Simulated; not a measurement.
**Th⁴⁺ in [Xe] 4f14 5d8 6s2 6p6 7s2: an all-electron calculation**

Wanted: eigenvalues, radial structure and energy terms of the thorium ion Th4+.

Program: a radial shooting solver on a logarithmic mesh, Libxc functionals. Level of theory: Dirac Kohn-Sham, HCTH/407, spin-unpolarised, spherical densities, point nucleus; open shells fill j = l - 1/2 first. These are calculated values, not measurements, unless marked.

### Step 1. Starting point

* element: thorium (Z = 90)
* charge: +4
* electrons: 86
* configuration: [Xe] 4f14 5d8 6s2 6p6 7s2

In the logs a row gives level, spin channel, occupation and eigenvalue; Etot, Ekin, Encl (electron-nucleus), Eh (Hartree) and Exc are energies, all in hartree; err is the last residual, it the number of iterations.

### Step 2. Self-consistent calculation

The run's settings:

```text
Z 90
configuration [Xe] 4f14 5d8 6s2 6p6 7s2
relativity Dirac
functional hcth_407
spin unpolarised
j_filling energy
nucleus point
c 137.035999084
```

The log of the run:

```text
1s1/2   1   2.0000       -4037.04307470
2s1/2   1   2.0000        -750.18094208
2p1/2   1   2.0000        -722.96917482
2p3/2   1   4.0000        -596.76822297
3s1/2   1   2.0000        -189.79743421
3p1/2   1   2.0000        -177.45305706
3p3/2   1   4.0000        -148.52494046
3d3/2   1   4.0000        -128.86076977
3d5/2   1   6.0000        -122.91697195
4s1/2   1   2.0000         -49.42588160
4p1/2   1   2.0000         -43.90371730
4p3/2   1   4.0000         -36.42845283
4d3/2   1   4.0000         -27.59358573
4d5/2   1   6.0000         -26.20798906
4f5/2   1   6.0000         -14.59630044
4f7/2   1   8.0000         -14.24151069
5s1/2   1   2.0000         -12.53707686
5p1/2   1   2.0000         -10.41555097
5p3/2   1   4.0000          -8.65457712
5d3/2   1   4.0000          -5.51874619
5d5/2   1   4.0000          -5.24933804
6s1/2   1   2.0000          -3.37333269
6p1/2   1   2.0000          -2.69454569
6p3/2   1   4.0000          -2.32065874
7s1/2   1   2.0000          -1.23636554
Etot -26540.574175397946
Ekin 32191.195190438284
Encl -68019.2567797621
Eh 9758.717779625902
Exc -471.23036570003336
err 3.2758902098940653e-09
it 15
```

### Step 3. Shells

From the orbitals of this run (lengths in bohr):

| level | occupation | energy (eV) | <r> | outermost maximum (interpolated) | 90 % within | nodes |
| --- | --- | --- | --- | --- | --- | --- |
| 1s1/2 | 2 | -109854 | 0.01409 | 0.00844 | 0.0260 | 0 |
| 2s1/2 | 2 | -20413 | 0.05842 | 0.0502 | 0.0923 | 1 |
| 2p1/2 | 2 | -19673.0 | 0.04745 | 0.0360 | 0.0801 | 0 |
| 2p3/2 | 4 | -16238.9 | 0.05741 | 0.0447 | 0.0933 | 0 |
| 3s1/2 | 2 | -5164.7 | 0.1520 | 0.141 | 0.224 | 2 |
| 3p1/2 | 2 | -4828.7 | 0.1430 | 0.131 | 0.216 | 1 |
| 3p3/2 | 4 | -4041.6 | 0.1609 | 0.148 | 0.241 | 1 |
| 3d3/2 | 4 | -3506.5 | 0.1389 | 0.114 | 0.216 | 0 |
| 3d5/2 | 6 | -3344.7 | 0.1442 | 0.119 | 0.223 | 0 |
| 4s1/2 | 2 | -1344.9 | 0.3312 | 0.315 | 0.475 | 3 |
| 4p1/2 | 2 | -1194.7 | 0.3299 | 0.311 | 0.478 | 2 |
| 4p3/2 | 4 | -991.27 | 0.3659 | 0.345 | 0.529 | 2 |
| 4d3/2 | 4 | -750.86 | 0.3636 | 0.333 | 0.539 | 1 |
| 4d5/2 | 6 | -713.16 | 0.3745 | 0.343 | 0.554 | 1 |
| 4f5/2 | 6 | -397.19 | 0.3661 | 0.293 | 0.569 | 0 |
| 4f7/2 | 8 | -387.53 | 0.3715 | 0.298 | 0.577 | 0 |
| 5s1/2 | 2 | -341.15 | 0.6926 | 0.658 | 0.977 | 4 |
| 5p1/2 | 2 | -283.42 | 0.7213 | 0.678 | 1.03 | 3 |
| 5p3/2 | 4 | -235.50 | 0.7968 | 0.748 | 1.13 | 3 |
| 5d3/2 | 4 | -150.17 | 0.8891 | 0.810 | 1.29 | 2 |
| 5d5/2 | 4 | -142.84 | 0.9147 | 0.833 | 1.33 | 2 |
| 6s1/2 | 2 | -91.793 | 1.448 | 1.36 | 2.03 | 5 |
| 6p1/2 | 2 | -73.322 | 1.577 | 1.47 | 2.23 | 4 |
| 6p3/2 | 4 | -63.148 | 1.741 | 1.62 | 2.46 | 4 |
| 7s1/2 | 2 | -33.643 | 2.954 | 2.82 | 4.12 | 6 |

The radial density on a logarithmic grid:

| r (bohr) | 4πr²ρ (e/bohr) |
| --- | --- |
| 0.000651 | 11.54 |
| 0.00104 | 21.66 |
| 0.00165 | 39.01 |
| 0.00260 | 65.26 |
| 0.00413 | 99.58 |
| 0.00658 | 130.0 |
| 0.0105 | 136.9 |
| 0.0165 | 122.7 |
| 0.0262 | 136.3 |
| 0.0417 | 173.0 |
| 0.0659 | 145.4 |
| 0.105 | 160.3 |
| 0.167 | 129.2 |
| 0.265 | 113.2 |
| 0.418 | 79.35 |
| 0.665 | 35.99 |
| 1.06 | 16.05 |
| 1.67 | 7.444 |
| 2.65 | 1.931 |
| 4.22 | 0.2957 |

Radial Coulomb (F) and exchange (G) integrals, eV:

| integral | shells | value |
| --- | --- | --- |
| F0 | 7s1/2, 7s1/2 | 8.266 |
| F0 | 7s1/2, 6p3/2 | 9.742 |
| G1 | 7s1/2, 6p3/2 | 1.212 |
| F0 | 7s1/2, 6p1/2 | 9.917 |
| G1 | 7s1/2, 6p1/2 | 0.867 |
| F0 | 7s1/2, 6s1/2 | 10.052 |
| G0 | 7s1/2, 6s1/2 | 0.560 |
| F0 | 6p3/2, 6p3/2 | 14.036 |
| F2 | 6p3/2, 6p3/2 | 7.731 |
| F0 | 6p3/2, 6p1/2 | 14.689 |

X-ray form factor f at sin θ/λ (1/Å): 0.05: 84.91, 0.15: 78.22, 0.25: 70.24, 0.4: 59.92, 0.6: 49.29, 1: 34.47, 1.5: 23.45.

### Step 4. What came out

| quantity | value |
| --- | --- |
| total energy | -26540.5742 hartree |
| exchange-correlation share of it | 1.78 % |
| −T/E | 1.2129 |
| highest occupied level | 7s1/2, -33.643 eV |
| most extended occupied level | 7s1/2, <r> = 2.95 bohr |
| radius at density 0.001 e/bohr³ | 4.36 bohr |
| maxima of the radial density | 4 |

The radial density shows 4 maxima for 7 occupied principal shells; where shells overlap, one shows as a shoulder or not at all. −T/E is 1.213: with relativity the kinetic term as defined here no longer equals −E. This is not the tabulated ground configuration, so its levels and sizes aren't those of the ground state, and no measured value stands beside it.

Timing: the run behind this took 0.22 s of wall time on one thread (processor not recorded).
